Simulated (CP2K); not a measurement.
# PBE-D3(BJ)/DZVP-MOLOPT-GTH (core potential, ngrids 5) run of C7H8OSi (SMILES C1=C[C@H]2C=C[Si@H](C=C2)O1)

What is the energy difference between two shapes of C7H8OSi at PBE-D3(BJ)/DZVP-MOLOPT-GTH (core potential, ngrids 5)? 

Program for the calculation: CP2K 2026.2.

4 further runs of the same task are left out: 2 for a known fault of the program, 1 that didn't finish, 1 set aside as unsound or not needed.

### 1 The molecule

The species is C7H8OSi (17 atoms), meant as a singlet with charge 0. SMILES: `C1=C[C@H]2C=C[Si@H](C=C2)O1`. Geometry: relaxed at GFN2-xTB.

Some bond lengths: C1–C2 1.327 Å, C2–C3 1.520 Å, C3–C4 1.510 Å, C4–C5 1.328 Å, C5–Si6 1.881 Å, Si6–C7 1.881 Å, C3–C8 1.510 Å, C7–C8 1.328 Å, C1–O9 1.347 Å, Si6–O9 1.655 Å, C1–H10 1.085 Å, C2–H11 1.079 Å, C3–H12 1.093 Å, C4–H13 1.084 Å, C5–H14 1.080 Å, Si6–H15 1.447 Å. Some angles: C1–C2–C3 126.8°, C2–C1–O9 127.9°, C2–C3–C4 108.9°, C2–C3–C8 108.9°, C4–C3–C8 113.4°, C3–C4–C5 122.1°, C4–C5–Si6 113.5°, C5–Si6–C7 99.1°, C5–Si6–O9 105.1°, C7–Si6–O9 105.1°.

### 2 Energy and forces at PBE-D3(BJ)/DZVP-MOLOPT-GTH (core potential, ngrids 5)

molecule.xyz

```xyz
17

C     -0.712480    -1.787710     0.000000
C     -1.463190    -0.692980     0.000000
C     -0.974110     0.746540     0.000000
C     -0.182880     0.993460     1.262520
C      1.043590     0.513140     1.431360
Si     1.636060    -0.553320     0.000000
C      1.043590     0.513140    -1.431360
C     -0.182880     0.993460    -1.262520
O      0.632490    -1.869280     0.000000
H     -1.174010    -2.769640     0.000000
H     -2.533590    -0.830010     0.000000
H     -1.852770     1.397450     0.000000
H     -0.688340     1.569390     2.028920
H      1.581610     0.700160     2.348370
H      2.933610    -1.193370     0.000000
H      1.581610     0.700160    -2.348370
H     -0.688340     1.569390    -2.028920
```

gas.inp

```
&FORCE_EVAL
  METHOD QUICKSTEP
  &DFT
    BASIS_SET_FILE_NAME BASIS_MOLOPT
    POTENTIAL_FILE_NAME GTH_POTENTIALS
    &QS
      METHOD GPW
      EPS_DEFAULT 1.0E-10
    &END QS
    &MGRID
      CUTOFF 350
      REL_CUTOFF 40
      NGRIDS 5
    &END MGRID
    &POISSON
      PERIODIC NONE
      POISSON_SOLVER MULTIPOLE
    &END POISSON
    &SCF
      SCF_GUESS ATOMIC
      EPS_SCF 1.0E-06
      MAX_SCF 100
      ADDED_MOS 5
      &DIAGONALIZATION
        ALGORITHM STANDARD
      &END DIAGONALIZATION
      &MIXING
        METHOD BROYDEN_MIXING
        ALPHA 0.2
        NBUFFER 8
      &END MIXING
    &END SCF
    &XC
      &XC_FUNCTIONAL PBE
      &END XC_FUNCTIONAL
      &VDW_POTENTIAL
        POTENTIAL_TYPE PAIR_POTENTIAL
        &PAIR_POTENTIAL
          TYPE DFTD3(BJ)
          PARAMETER_FILE_NAME dftd3.dat
          REFERENCE_FUNCTIONAL PBE
          R_CUTOFF 15
        &END PAIR_POTENTIAL
      &END VDW_POTENTIAL
    &END XC
    &PRINT
      &MOMENTS
        PERIODIC F
        REFERENCE COM
        MAX_MOMENT 1
      &END MOMENTS
      &MO ON
        ENERGIES T
        OCCUPATION_NUMBERS T
        NDIGITS 6
        &EACH
          QS_SCF 0
        &END EACH
        ADD_LAST NUMERIC
      &END MO
      &HIRSHFELD OFF
      &END HIRSHFELD
    &END PRINT
  &END DFT
  &SUBSYS
    &CELL
      ABC 12.5 11.3 11.7
      PERIODIC NONE
    &END CELL
    &TOPOLOGY
      COORD_FILE_NAME molecule.xyz
      COORD_FILE_FORMAT XYZ
      &CENTER_COORDINATES
      &END CENTER_COORDINATES
    &END TOPOLOGY
    &KIND C
      BASIS_SET DZVP-MOLOPT-GTH-q4
      POTENTIAL GTH-PBE-q4
    &END KIND
    &KIND Si
      BASIS_SET DZVP-MOLOPT-GTH-q4
      POTENTIAL GTH-PBE-q4
    &END KIND
    &KIND O
      BASIS_SET DZVP-MOLOPT-GTH-q6
      POTENTIAL GTH-PBE-q6
    &END KIND
    &KIND H
      BASIS_SET DZVP-MOLOPT-GTH-q1
      POTENTIAL GTH-PBE-q1
    &END KIND
  &END SUBSYS
  &PRINT
    &FORCES ON
    &END FORCES
  &END PRINT
&END FORCE_EVAL
&GLOBAL
  PROJECT gas
  RUN_TYPE ENERGY_FORCE
  PRINT_LEVEL MEDIUM
&END GLOBAL
```

On the command line:

```bash
$ OMP_NUM_THREADS=4 cp2k.psmp -i gas.inp -o gas.out
```

The log of the run:

```text
CP2K| version string:                                       CP2K version 2026.2
[...]
 GLOBAL| Method name                                                        CP2K
[...]
 GLOBAL| Run type                                                   ENERGY_FORCE
[...]
 DFT| Spin restricted Kohn-Sham (RKS) calculation                            RKS
 DFT| Multiplicity                                                             1
[...]
 DFT| Charge                                                                   0
[...]
 FUNCTIONAL| PBE:
[...]
 QS| Method:                                                                 GPW
[...]
 QS| Density cutoff [a.u.]:                                                175.0
[...]
 QS| Relative density cutoff [a.u.]:                                        20.0
[...]
                             - Atoms:                                         17
[...]
                             - Spherical basis functions:                    157
[...]
 Number of electrons:                                                         46
[...]
     1 NoMix/Diag. 0.20E+00    1.6     1.32924083       -63.5180186682 -6.35E+01
[...]
    28 Broy./Diag. 0.20E+00    2.7     0.00000048       -64.4803247113  5.08E-06
  *** SCF run converged in    28 steps ***
[...]
  Overlap energy of the core charge distribution:               0.00000575024498
  Self energy of the core charge distribution:               -156.41304666545150
  Core Hamiltonian energy:                                     47.57977223455895
  Hartree energy:                                              64.22650088079092
  Exchange-correlation energy:                                -19.85209410170843
  Dispersion energy:                                           -0.02146280970493
  Total energy:                                               -64.48032471127000
[...]
                     Mulliken Population Analysis
 #  Atom  Element  Kind  Atomic population                           Net charge
       1     C        1          3.932719                              0.067281
       2     C        1          4.088479                             -0.088479
       3     C        1          4.196183                             -0.196183
       4     C        1          4.012548                             -0.012548
       5     C        1          4.207365                             -0.207365
       6     Si       2          3.294036                              0.705964
       7     C        1          4.207365                             -0.207365
       8     C        1          4.012548                             -0.012548
       9     O        3          6.371604                             -0.371604
      10     H        4          0.941932                              0.058068
      11     H        4          0.932285                              0.067715
      12     H        4          0.901761                              0.098239
[...]
 ENERGY| Total FORCE_EVAL ( QS ) energy [hartree]            -64.480324602251756
[...]
```

It took 74 s on 4 threads of Intel Xeon Platinum 8488C (Sapphire Rapids), shared host; peak memory 2 GiB.

### 3 The distorted shape

molecule.xyz

```xyz
17

C     -0.683505    -1.709332    -0.053632
C     -1.438088    -0.714326     0.014894
C     -0.983427     0.657733     0.002967
C     -0.232815     0.974529     1.292318
C      1.030652     0.589265     1.502151
Si     1.592926    -0.566099     0.089223
C      0.948702     0.578121    -1.487501
C     -0.198399     1.044683    -1.265811
O      0.672423    -1.879370    -0.070286
H     -1.164590    -2.827951    -0.001935
H     -2.507234    -0.822601    -0.039122
H     -1.850294     1.359218    -0.095478
H     -0.678117     1.647331     2.040555
H      1.590448     0.748380     2.276859
H      2.893267    -1.146787    -0.012560
H      1.551814     0.739721    -2.348759
H     -0.686622     1.520123    -2.063307
```

job.inp

```
&FORCE_EVAL
 METHOD Quickstep
 &DFT
  BASIS_SET_FILE_NAME BASIS_MOLOPT
  POTENTIAL_FILE_NAME GTH_POTENTIALS
  &QS
   METHOD GPW
   EPS_DEFAULT 1.0E-10
  &END QS
  ! real-space grids
  &MGRID
   CUTOFF 350
   REL_CUTOFF 40
   NGRIDS 5
  &END MGRID
  ! cluster boundary conditions
  &POISSON
   PERIODIC NONE
   POISSON_SOLVER MULTIPOLE
  &END POISSON
  ! self-consistent field
  &SCF
   SCF_GUESS ATOMIC
   EPS_SCF 1.0E-06
   MAX_SCF 100
   ADDED_MOS 5
   &DIAGONALIZATION
    ALGORITHM STANDARD
   &END DIAGONALIZATION
   &MIXING
    METHOD BROYDEN_MIXING
    ALPHA 0.2
    NBUFFER 8
   &END MIXING
  &END SCF
  &XC
   &XC_FUNCTIONAL PBE
   &END XC_FUNCTIONAL
   &VDW_POTENTIAL
    POTENTIAL_TYPE PAIR_POTENTIAL
    &PAIR_POTENTIAL
     TYPE DFTD3(BJ)
     PARAMETER_FILE_NAME dftd3.dat
     REFERENCE_FUNCTIONAL PBE
     R_CUTOFF 15
    &END PAIR_POTENTIAL
   &END VDW_POTENTIAL
  &END XC
  ! extra output
  &PRINT
   &MOMENTS
    PERIODIC F
    REFERENCE COM
    MAX_MOMENT 1
   &END MOMENTS
   &MO ON
    ENERGIES T
    OCCUPATION_NUMBERS T
    NDIGITS 6
    &EACH
     QS_SCF 0
    &END EACH
    ADD_LAST NUMERIC
   &END MO
   &HIRSHFELD OFF
   &END HIRSHFELD
  &END PRINT
 &END DFT
 ! atoms, cell and kinds
 &SUBSYS
  &CELL
   ABC 12.4 11.5 11.6
   PERIODIC NONE
  &END CELL
  &TOPOLOGY
   COORD_FILE_NAME molecule.xyz
   COORD_FILE_FORMAT XYZ
   &CENTER_COORDINATES
   &END CENTER_COORDINATES
  &END TOPOLOGY
  &KIND C
   BASIS_SET DZVP-MOLOPT-GTH-q4
   POTENTIAL GTH-PBE-q4
  &END KIND
  &KIND Si
   BASIS_SET DZVP-MOLOPT-GTH-q4
   POTENTIAL GTH-PBE-q4
  &END KIND
  &KIND O
   BASIS_SET DZVP-MOLOPT-GTH-q6
   POTENTIAL GTH-PBE-q6
  &END KIND
  &KIND H
   BASIS_SET DZVP-MOLOPT-GTH-q1
   POTENTIAL GTH-PBE-q1
  &END KIND
 &END SUBSYS
 &PRINT
  &FORCES ON
  &END FORCES
 &END PRINT
&END FORCE_EVAL
&GLOBAL
 PROJECT job
 RUN_TYPE ENERGY_FORCE
 PRINT_LEVEL MEDIUM
&END GLOBAL
```

On the command line:

```bash
$ OMP_NUM_THREADS=4 cp2k.psmp -i job.inp > job.out 2>&1
```

The log of the run, cut to the lines that bear on the results:

```text
CP2K| version string:                                       CP2K version 2026.2
[...]
 GLOBAL| Method name                                                        CP2K
[...]
 GLOBAL| Run type                                                   ENERGY_FORCE
[...]
 DFT| Spin restricted Kohn-Sham (RKS) calculation                            RKS
 DFT| Multiplicity                                                             1
[...]
 DFT| Charge                                                                   0
[...]
 FUNCTIONAL| PBE:
[...]
 QS| Method:                                                                 GPW
[...]
 QS| Density cutoff [a.u.]:                                                175.0
[...]
 QS| Relative density cutoff [a.u.]:                                        20.0
[...]
                             - Atoms:                                         17
[...]
                             - Spherical basis functions:                    157
[...]
 Number of electrons:                                                         46
[...]
     1 NoMix/Diag. 0.20E+00    2.4     1.32336668       -63.4855627232 -6.35E+01
[...]
    28 Broy./Diag. 0.20E+00    2.9     0.00000075       -64.4109204902  1.02E-06
  *** SCF run converged in    28 steps ***
[...]
  Overlap energy of the core charge distribution:               0.00002029300405
  Self energy of the core charge distribution:               -156.41304666545150
  Core Hamiltonian energy:                                     47.91793596258540
  Hartree energy:                                              64.02826481952604
  Exchange-correlation energy:                                -19.92263164992781
  Dispersion energy:                                           -0.02146324997168
  Total energy:                                               -64.41092049023551
[...]
                     Mulliken Population Analysis
 #  Atom  Element  Kind  Atomic population                           Net charge
       1     C        1          3.930904                              0.069096
       2     C        1          4.079998                             -0.079998
       3     C        1          4.205271                             -0.205271
[...]
 ENERGY| Total FORCE_EVAL ( QS ) energy [hartree]            -64.410919224053615
[...]
```

Run time: 86 s. Hardware: 4 threads of Intel Xeon Platinum 8488C (Sapphire Rapids), shared host; peak memory 2 GiB.

### 4 Results

At PBE-D3(BJ)/DZVP-MOLOPT-GTH (core potential, ngrids 5):

| quantity | value |
| --- | --- |
| first shape: total energy | -64.48032 Eh |
| first shape: dipole moment | 1.32 D |
| first shape: HOMO energy | -5.19 eV |
| first shape: LUMO energy | -1.84 eV |
| first shape: HOMO–LUMO gap | 3.36 eV |
| first shape: dispersion energy | -56.35 kJ/mol |
| first shape: largest force on an atom | 1.769 eV/Å |
| distorted shape: total energy | -64.41092 Eh |
| distorted shape: dipole moment | 1.38 D |
| distorted shape: HOMO energy | -5.33 eV |
| distorted shape: LUMO energy | -1.73 eV |
| distorted shape: HOMO–LUMO gap | 3.59 eV |
| distorted shape: dispersion energy | -56.35 kJ/mol |
| distorted shape: largest force on an atom | 9.445 eV/Å |
| energy change with the atoms displaced | 1.889 eV |

**Reading.** With the atoms displaced the energy rises by 1.89 eV (182 kJ/mol). The first shape isn't relaxed at this level, so the change isn't measured from a minimum. The largest force (first shape) is 1.77 eV/Å: the shape isn't a stationary point for this species at this level.
